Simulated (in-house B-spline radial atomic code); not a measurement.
# I¹⁰⁺: ionisation energy by several methods

Aim: the ionisation energy of I¹⁰⁺ by several methods, each as the difference of two self-consistent energies (I¹⁰⁺ and the next ion, [Kr] 4d6).

The numbers are computed with in-house B-spline radial atomic code version 1 (Dirac-Coulomb, several functionals; spherical all-electron atom at the radial basis limit), except any that are marked as measured or tabulated.

### 1 Starting point

| Item | Value |
| --- | --- |
| element | iodine (Z = 53) |
| charge | +10 |
| electrons | 43 |
| configuration | [Kr] 4d7 |
| nucleus | Fermi, rms radius 4.750 fm |

Outer shells as boxes (Hund's rule):

[Kr] 4d7
```
[Kr] core
4d [↑↓][↑↓][↑ ][↑ ][↑ ]
```

The boxes only draw the filling; these runs are spin-restricted and spherical.

### 2 PBE

Settings of the run:

```ini
Z = 53
electrons = 43.0
configuration = [Kr] 4d7
hamiltonian = dirac
method = pbe,pbe
spin_polarised = False
nucleus = fermi
rms_radius = 4.75
mass_number = 127
atomic_mass = 126.904472592
speed_of_light = 137.035999084
```

From the run's result record (rounded, not every field):

```text
{
  "status": "converged",
  "scf [iteration, energy, orbital gradient]": [
    [1, -7067.17960943, 1.3],
    [2, -7082.84912728, 0.534],
    [3, -7087.55944231, 0.143],
    [4, -7087.89838706, 0.042],
    [5, -7087.91651474, 0.0183],
    [6, -7087.92242736, 0.00184],
    [7, -7087.92246046, 4.71e-05],
    [8, -7087.92246048, 1.56e-06],
    [9, -7087.92246048, 6e-08]
  ],
  "energy [hartree]": {"total": -7087.92246048, "kinetic": 7514.27412627, "nuclear": -16945.0242677, "coulomb": 2518.32893252, "xc": -175.501251561},
  "breit [hartree]": {"gaunt": 6.030312, "retardation": -0.6216627, "frequency_dependence": -0.05751916},
  "qed [hartree]": {"self_energy": 4.109512, "uehling": -0.5611346, "wichmann_kroll": 0.01284753},
  "recoil [hartree]": 0.02064603,
  "total_with_corrections [hartree]": -7078.98945942,
  "orbitals [hartree, bohr; first row names the columns]": [
    ["name", "occ", "eps", "<r>", "<r^2>", "<1/r>", "r_max", "density_at_nucleus", "small_component", "breit_shift", "self_energy", "hyperfine_A/g_I (MHz)"],
    ["1s1/2", 2.0, -1217.893, 0.027224, 0.0010047, 56.835, 0.017536, 103310.0, 0.038109, 3.0065, 1.7231, 46650000.0],
    ["2s1/2", 2.0, -193.75167, 0.11674, 0.016129, 13.266, 0.099248, 12397.0, 0.0081495, 0.35665, 0.21894, 5418200.0],
    ["2p1/2", 2.0, -182.21169, 0.098451, 0.011925, 13.248, 0.07613, 342.32, 0.0081767, 0.5552, 0.0021822, 1702000.0],
    ["2p3/2", 4.0, -171.23104, 0.10413, 0.013211, 12.217, 0.080921, "-", 0.0077628, 0.4062, 0.020114, 257020.0],
    ["3s1/2", 2.0, -44.295629, 0.31334, 0.11234, 4.7375, 0.28562, 2477.3, 0.00242, 0.071264, 0.045289, 1077700.0],
    ["3p1/2", 2.0, -39.526484, 0.30349, 0.10704, 4.6485, 0.27202, 74.372, 0.0023626, 0.10447, 0.0014421, 326390.0],
    ["3p3/2", 4.0, -37.452697, 0.31496, 0.11506, 4.3947, 0.28266, "-", 0.00225, 0.075861, 0.0046437, 49181.0],
    ["3d3/2", 4.0, -29.061096, 0.28567, 0.096608, 4.2502, 0.2296, "-", 0.0021325, 0.05787, -0.00040442, 23675.0],
    ["3d5/2", 6.0, -28.624068, 0.28928, 0.098925, 4.185, 0.23263, "-", 0.0020995, 0.045465, 0.00080102, 9709.2],
    ["4s1/2", 2.0, -12.79539, 0.72245, 0.58779, 1.9508, 0.67388, 558.11, 0.00072867, 0.016173, 0.010186, 242560.0],
    ["4p1/2", 2.0, -11.090331, 0.74705, 0.63278, 1.8538, 0.68888, 16.037, 0.00067388, 0.021825, 0.00030167, 68736.0],
    ["4p3/2", 4.0, -10.654896, 0.77097, 0.67347, 1.776, 0.71137, "-", 0.00064209, 0.015711, 0.00097207, 10370.0],
    ["4d3/2", 2.8, -7.854217, 0.83523, 0.80233, 1.5797, 0.74567, "-", 0.00052799, 0.009636, -6.2766e-05, 4147.6],
    ["4d5/2", 4.2, -7.7783351, 0.84299, 0.81697, 1.5615, 0.75285, "-", 0.00052016, 0.0073428, 0.00014758, 1701.9]
  ],
  "sum_r [bohr^k]": {"-1": 319.7216, "1": 18.17535, "2": 12.80274},
  "density_at_nucleus [bohr^-3]": 238342.5,
  "radius_at_0.001 [bohr]": 2.104,
  "radius_enclosing [bohr]": {"0.5": 0.3043, "0.9": 0.9181, "0.99": 1.403},
  "slater [hartree]": {
    "F0(4p1/2,4p1/2)": 1.2016,
    "F0(4p1/2,4p3/2)": 1.1823,
    "G2(4p1/2,4p3/2)": 0.62032,
    "F0(4p1/2,4d3/2)": 1.1332,
    "G1(4p1/2,4d3/2)": 0.74068,
    "F0(4p1/2,4d5/2)": 1.1272,
    "G3(4p1/2,4d5/2)": 0.45922,
    "F0(4p3/2,4p3/2)": 1.1642,
    "F2(4p3/2,4p3/2)": 0.61402,
    "F0(4p3/2,4d3/2)": 1.1173,
    "F2(4p3/2,4d3/2)": 0.57757,
    "G1(4p3/2,4d3/2)": 0.73347,
    "G3(4p3/2,4d3/2)": 0.4603,
    "F0(4p3/2,4d5/2)": 1.1116,
    "F2(4p3/2,4d5/2)": 0.57428,
    "G1(4p3/2,4d5/2)": 0.7298,
    "G3(4p3/2,4d5/2)": 0.45768,
    "F0(4d3/2,4d3/2)": 1.0766,
    "F2(4d3/2,4d3/2)": 0.5527,
    "F0(4d3/2,4d5/2)": 1.0715,
    "F2(4d3/2,4d5/2)": 0.5503,
    "G2(4d3/2,4d5/2)": 0.54968,
    "G4(4d3/2,4d5/2)": 0.36915,
    "F0(4d5/2,4d5/2)": 1.0666,
    "F2(4d5/2,4d5/2)": 0.54804,
    "F4(4d5/2,4d5/2)": 0.36805
  },
  "ionisation_energy [hartree]": 8.28124348,
  "ionisation_energy_with_corrections [hartree]": 8.28049789
}
```

Wall time 1.5 s (1 thread, shared host).

The run also solves the next ion with the same method; the record keeps the difference, ionisation_energy. radius_at_0.001 is where the density falls to 0.001 electrons per bohr³.

Radial density 4πr²n(r) and radial functions P(r) = rR(r):

```csv
r (bohr),4πr²n,4p3/2,4d5/2
0.00210,6.884,0.0037,0.0000
0.00308,12.57,0.0077,0.0001
0.00450,21.76,0.0155,0.0002
0.00660,35.32,0.0311,0.0006
0.00966,51.70,0.0605,0.0017
0.0141,65.64,0.1126,0.0049
0.0207,69.62,0.1998,0.0138
0.0303,63.07,0.3228,0.0365
0.0444,62.91,0.4537,0.0903
0.0650,81.00,0.4980,0.2012
0.0953,86.59,0.3007,0.3886
0.139,65.62,-0.1969,0.6027
0.204,69.78,-0.7028,0.6648
0.299,65.16,-0.5431,0.3048
0.438,27.81,0.4491,-0.4781
0.642,25.72,1.2839,-1.1420
0.939,16.73,1.0576,-1.0855
1.38,2.707,0.3656,-0.5130
2.01,0.09533,0.0482,-0.1096
2.95,0.0003314,0.0015,-0.0069
```

Clear maxima of the radial density (full grid of the record): 0.021, 0.079, 0.25, 0.64 bohr.

### 3 BP86

The settings differ from step 2 so:

```diff
@@ -4,3 +4,3 @@
 hamiltonian = dirac
-method = pbe,pbe
+method = b88,p86
 spin_polarised = False
```

Result record:

```text
{
  "status": "converged",
  "scf [iteration, energy, orbital gradient]": [
    [1, -7068.32315199, 1.31],
    [2, -7084.01032429, 0.537],
    [3, -7088.7422569, 0.144],
    [4, -7089.08629507, 0.0433],
    [5, -7089.10545231, 0.0191],
    [6, -7089.11143159, 0.00202],
    [7, -7089.11146741, 7.54e-05],
    [8, -7089.11146745, 1.39e-06],
    [9, -7089.11146745, 6.43e-08]
  ],
  "energy [hartree]": {"total": -7089.11146746, "kinetic": 7515.5808162, "nuclear": -16946.6458656, "coulomb": 2518.66227641, "xc": -176.70869449},
  "breit [hartree]": {"gaunt": 6.031877, "retardation": -0.6218566, "frequency_dependence": -0.05754609},
  "qed [hartree]": {"self_energy": 4.110282, "uehling": -0.5612446, "wichmann_kroll": 0.01284989},
  "recoil [hartree]": 0.02064881,
  "total_with_corrections [hartree]": -7080.17645693,
  "orbitals [hartree, bohr; first row names the columns]": [
    ["name", "occ", "eps", "<r>"],
    ["1s1/2", 2.0, -1218.1077, 0.027222],
    ["2s1/2", 2.0, -193.78274, 0.11673],
    ["2p1/2", 2.0, -182.24791, 0.09844],
    ["2p3/2", 4.0, -171.26242, 0.10412],
    ["3s1/2", 2.0, -44.304155, 0.31334],
    ["3p1/2", 2.0, -39.535784, 0.30349],
    ["3p3/2", 4.0, -37.461426, 0.31496],
    ["3d3/2", 4.0, -29.067492, 0.28567],
    ["3d5/2", 6.0, -28.630388, 0.28929],
    ["4s1/2", 2.0, -12.798186, 0.72238],
    ["4p1/2", 2.0, -11.093439, 0.74694],
    ["4p3/2", 4.0, -10.657481, 0.77086],
    ["4d3/2", 2.8, -7.8564084, 0.83458],
    ["4d5/2", 4.2, -7.7803923, 0.8423]
  ],
  "sum_r [bohr^k]": {"-1": 319.7522, "1": 18.16977, "2": 12.78985},
  "ionisation_energy [hartree]": 8.28342128,
  "ionisation_energy_with_corrections [hartree]": 8.28267634
}
```

Wall time 1.5 s (1 thread, shared host).

### 4 LDA (VWN5)

The settings differ from step 3 so:

```diff
@@ -4,3 +4,3 @@
 hamiltonian = dirac
-method = b88,p86
+method = lda,vwn
 spin_polarised = False
```

Result record:

```text
{
  "status": "converged",
  "scf [iteration, energy, orbital gradient]": [
    [1, -7061.28189744, 1.34],
    [2, -7076.67187711, 0.569],
    [3, -7081.67056137, 0.157],
    [4, -7082.02143788, 0.043],
    [5, -7082.03979634, 0.0202],
    [6, -7082.04586857, 0.00202],
    [7, -7082.04590548, 8.26e-05],
    [8, -7082.04590555, 1.61e-06],
    [9, -7082.04590555, 2.85e-08]
  ],
  "energy [hartree]": {"total": -7082.04590555, "kinetic": 7506.08412155, "nuclear": -16936.2964746, "coulomb": 2517.7161729, "xc": -169.549725379},
  "breit [hartree]": {"gaunt": 6.022346, "retardation": -0.621406, "frequency_dependence": -0.05740904},
  "qed [hartree]": {"self_energy": 4.09913, "uehling": -0.5596146, "wichmann_kroll": 0.01281573},
  "recoil [hartree]": 0.02061931,
  "total_with_corrections [hartree]": -7073.12942493,
  "orbitals [hartree, bohr; first row names the columns]": [
    ["name", "occ", "eps", "<r>"],
    ["1s1/2", 2.0, -1216.5496, 0.027247],
    ["2s1/2", 2.0, -193.58682, 0.11683],
    ["2p1/2", 2.0, -182.15135, 0.098492],
    ["2p3/2", 4.0, -171.18578, 0.10417],
    ["3s1/2", 2.0, -44.245801, 0.31384],
    ["3p1/2", 2.0, -39.510674, 0.30381],
    ["3p3/2", 4.0, -37.440312, 0.31534],
    ["3d3/2", 4.0, -29.073495, 0.28583],
    ["3d5/2", 6.0, -28.636654, 0.28946],
    ["4s1/2", 2.0, -12.782393, 0.72247],
    ["4p1/2", 2.0, -11.087665, 0.74682],
    ["4p3/2", 4.0, -10.648345, 0.77116],
    ["4d3/2", 2.8, -7.8592498, 0.83513],
    ["4d5/2", 4.2, -7.7827586, 0.843]
  ],
  "sum_r [bohr^k]": {"-1": 319.5569, "1": 18.18078, "2": 12.81301},
  "ionisation_energy [hartree]": 8.28587594,
  "ionisation_energy_with_corrections [hartree]": 8.28513315
}
```

Wall time 1.8 s (1 thread, shared host).

### 5 PBEsol

The settings differ from step 4 so:

```diff
@@ -4,3 +4,3 @@
 hamiltonian = dirac
-method = lda,vwn
+method = pbesol
 spin_polarised = False
```

Result record:

```text
{
  "status": "converged",
  "scf [iteration, energy, orbital gradient]": [
    [1, -7064.2199053, 1.32],
    [2, -7079.79487132, 0.544],
    [3, -7084.58552023, 0.151],
    [4, -7084.92889492, 0.043],
    [5, -7084.9474043, 0.0194],
    [6, -7084.95335936, 0.00197],
    [7, -7084.95339373, 6.47e-05],
    [8, -7084.95339376, 1.15e-06],
    [9, -7084.95339376, 5.8e-08]
  ],
  "energy [hartree]": {"total": -7084.95339376, "kinetic": 7510.55870965, "nuclear": -16941.0414163, "coulomb": 2518.02638131, "xc": -172.497068406},
  "breit [hartree]": {"gaunt": 6.026477, "retardation": -0.6214453, "frequency_dependence": -0.05746325},
  "qed [hartree]": {"self_energy": 4.105346, "uehling": -0.5605274, "wichmann_kroll": 0.01283475},
  "recoil [hartree]": 0.02063417,
  "total_with_corrections [hartree]": -7076.0275374,
  "orbitals [hartree, bohr; first row names the columns]": [
    ["name", "occ", "eps", "<r>"],
    ["1s1/2", 2.0, -1217.2903, 0.027233],
    ["2s1/2", 2.0, -193.66843, 0.11678],
    ["2p1/2", 2.0, -182.16067, 0.098473],
    ["2p3/2", 4.0, -171.18838, 0.10415],
    ["3s1/2", 2.0, -44.268327, 0.31354],
    ["3p1/2", 2.0, -39.510689, 0.30363],
    ["3p3/2", 4.0, -37.43868, 0.31512],
    ["3d3/2", 4.0, -29.05742, 0.28574],
    ["3d5/2", 6.0, -28.620563, 0.28937],
    ["4s1/2", 2.0, -12.786256, 0.72253],
    ["4p1/2", 2.0, -11.084875, 0.74702],
    ["4p3/2", 4.0, -10.64824, 0.77105],
    ["4d3/2", 2.8, -7.8517343, 0.83492],
    ["4d5/2", 4.2, -7.7756255, 0.8427]
  ],
  "sum_r [bohr^k]": {"-1": 319.6464, "1": 18.17597, "2": 12.80187},
  "ionisation_energy [hartree]": 8.27862973,
  "ionisation_energy_with_corrections [hartree]": 8.27788763
}
```

Wall time 1.5 s (1 thread, shared host).

### 6 OLYP

The settings differ from step 5 so:

```diff
@@ -4,3 +4,3 @@
 hamiltonian = dirac
-method = pbesol
+method = optx,lyp
 spin_polarised = False
```

Result record:

```text
{
  "status": "converged",
  "scf [iteration, energy, orbital gradient]": [
    [1, -7069.57156769, 1.31],
    [2, -7085.61598798, 0.542],
    [3, -7090.27316838, 0.15],
    [4, -7090.6098782, 0.043],
    [5, -7090.62787089, 0.0192],
    [6, -7090.63371918, 0.00174],
    [7, -7090.63374375, 5.92e-05],
    [8, -7090.63374379, 1.52e-06],
    [9, -7090.63374379, 3.87e-08]
  ],
  "energy [hartree]": {"total": -7090.63374379, "kinetic": 7516.99918742, "nuclear": -16950.0418361, "coulomb": 2520.73407354, "xc": -178.325168648},
  "breit [hartree]": {"gaunt": 6.032384, "retardation": -0.6221392, "frequency_dependence": -0.05751796},
  "qed [hartree]": {"self_energy": 4.107269, "uehling": -0.5607931, "wichmann_kroll": 0.0128405},
  "recoil [hartree]": 0.02064674,
  "total_with_corrections [hartree]": -7081.70105353,
  "orbitals [hartree, bohr; first row names the columns]": [
    ["name", "occ", "eps", "<r>"],
    ["1s1/2", 2.0, -1217.8072, 0.027228],
    ["2s1/2", 2.0, -193.9106, 0.11673],
    ["2p1/2", 2.0, -182.38391, 0.098449],
    ["2p3/2", 4.0, -171.40606, 0.10413],
    ["3s1/2", 2.0, -44.367219, 0.31321],
    ["3p1/2", 2.0, -39.604011, 0.30332],
    ["3p3/2", 4.0, -37.527608, 0.31477],
    ["3d3/2", 4.0, -29.154585, 0.28532],
    ["3d5/2", 6.0, -28.716088, 0.28894],
    ["4s1/2", 2.0, -12.827321, 0.72179],
    ["4p1/2", 2.0, -11.121968, 0.74601],
    ["4p3/2", 4.0, -10.685514, 0.76975],
    ["4d3/2", 2.8, -7.8824714, 0.833],
    ["4d5/2", 4.2, -7.8061188, 0.84073]
  ],
  "sum_r [bohr^k]": {"-1": 319.8162, "1": 18.14647, "2": 12.75475},
  "ionisation_energy [hartree]": 8.31023833,
  "ionisation_energy_with_corrections [hartree]": 8.30949058
}
```

It took 1.5 s on 1 thread, shared host.

### 7 PW91

The settings differ from step 6 so:

```diff
@@ -4,3 +4,3 @@
 hamiltonian = dirac
-method = optx,lyp
+method = pw91,pw91
 spin_polarised = False
```

Result record:

```text
{
  "status": "converged",
  "scf [iteration, energy, orbital gradient]": [
    [1, -7068.08676973, 1.31],
    [2, -7083.74054691, 0.537],
    [3, -7088.5103998, 0.144],
    [4, -7088.85113559, 0.0429],
    [5, -7088.8690819, 0.0184],
    [6, -7088.87501884, 0.00184],
    [7, -7088.87505172, 4.44e-05],
    [8, -7088.87505173, 1.57e-06],
    [9, -7088.87505173, 4.3e-08]
  ],
  "energy [hartree]": {"total": -7088.87505173, "kinetic": 7515.23019126, "nuclear": -16946.2053696, "coulomb": 2518.56574418, "xc": -176.465617568},
  "breit [hartree]": {"gaunt": 6.031621, "retardation": -0.6218819, "frequency_dependence": -0.0575422},
  "qed [hartree]": {"self_energy": 4.109723, "uehling": -0.5611617, "wichmann_kroll": 0.01284814},
  "recoil [hartree]": 0.02064712,
  "total_with_corrections [hartree]": -7079.94079748,
  "orbitals [hartree, bohr; first row names the columns]": [
    ["name", "occ", "eps", "<r>"],
    ["1s1/2", 2.0, -1218.036, 0.027223],
    ["2s1/2", 2.0, -193.78052, 0.11673],
    ["2p1/2", 2.0, -182.2552, 0.098441],
    ["2p3/2", 4.0, -171.27021, 0.10412],
    ["3s1/2", 2.0, -44.302258, 0.31337],
    ["3p1/2", 2.0, -39.537099, 0.3035],
    ["3p3/2", 4.0, -37.46269, 0.31498],
    ["3d3/2", 4.0, -29.071493, 0.28566],
    ["3d5/2", 6.0, -28.634302, 0.28928],
    ["4s1/2", 2.0, -12.798659, 0.72233],
    ["4p1/2", 2.0, -11.09466, 0.74688],
    ["4p3/2", 4.0, -10.658345, 0.77087],
    ["4d3/2", 2.8, -7.8584687, 0.83519],
    ["4d5/2", 4.2, -7.7824546, 0.84299]
  ],
  "sum_r [bohr^k]": {"-1": 319.7438, "1": 18.17427, "2": 12.80269},
  "ionisation_energy [hartree]": 8.28550198,
  "ionisation_energy_with_corrections [hartree]": 8.28475583
}
```

Wall time 1.5 s (1 thread, shared host).

### 8 Results

| method | rung | total energy (hartree) | ΔSCF (eV) | with Breit, QED, recoil (eV) | −ε highest (eV) | corrected ΔSCF less tabulated (eV) |
| --- | --- | --- | --- | --- | --- | --- |
| LDA (VWN5) | LDA | -7082.0459 | 225.47 | 225.45 | 211.78 (4d5/2) | +4.55 |
| PBE | GGA | -7087.9225 | 225.34 | 225.32 | 211.66 (4d5/2) | +4.42 |
| BP86 | GGA | -7089.1115 | 225.40 | 225.38 | 211.72 (4d5/2) | +4.48 |
| PBEsol | GGA | -7084.9534 | 225.27 | 225.25 | 211.59 (4d5/2) | +4.35 |
| OLYP | GGA | -7090.6337 | 226.13 | 226.11 | 212.42 (4d5/2) | +5.21 |
| PW91 | GGA | -7088.8751 | 225.46 | 225.44 | 211.77 (4d5/2) | +4.54 |

Against the tabulated ionisation energy, 220.9 ± 2.4 eV (tabulated theoretical; NIST Atomic Spectra Database), the best here is PBEsol (+4.35 eV) and the worst OLYP (+5.21 eV, or 2.4 %). All methods miss on the same side by much the same amount, which points to something that they share. PBE is off by +4.42 eV. Open shells are averaged (over orientations, and over spins where the run is restricted), while tables refer to the lowest levels. For the semilocal functionals minus the highest level recovers only 94 % of their own ΔSCF value, a mark of self-interaction.

Members of this set that are not shown: 8 used exact exchange with fractional occupations of an open shell, which is unsound here.

What each method cost (CPU seconds, one thread, shared host; runs marked * also made radial tables):

| method | CPU time | miss (eV) |
| --- | --- | --- |
| PBEsol | 1.5 s | +4.35 |
| OLYP | 1.5 s | +5.21 |
| PW91 | 1.5 s | +4.54 |
| BP86* | 1.5 s | +4.48 |
| PBE* | 1.5 s | +4.42 |
| LDA (VWN5) | 1.8 s | +4.55 |
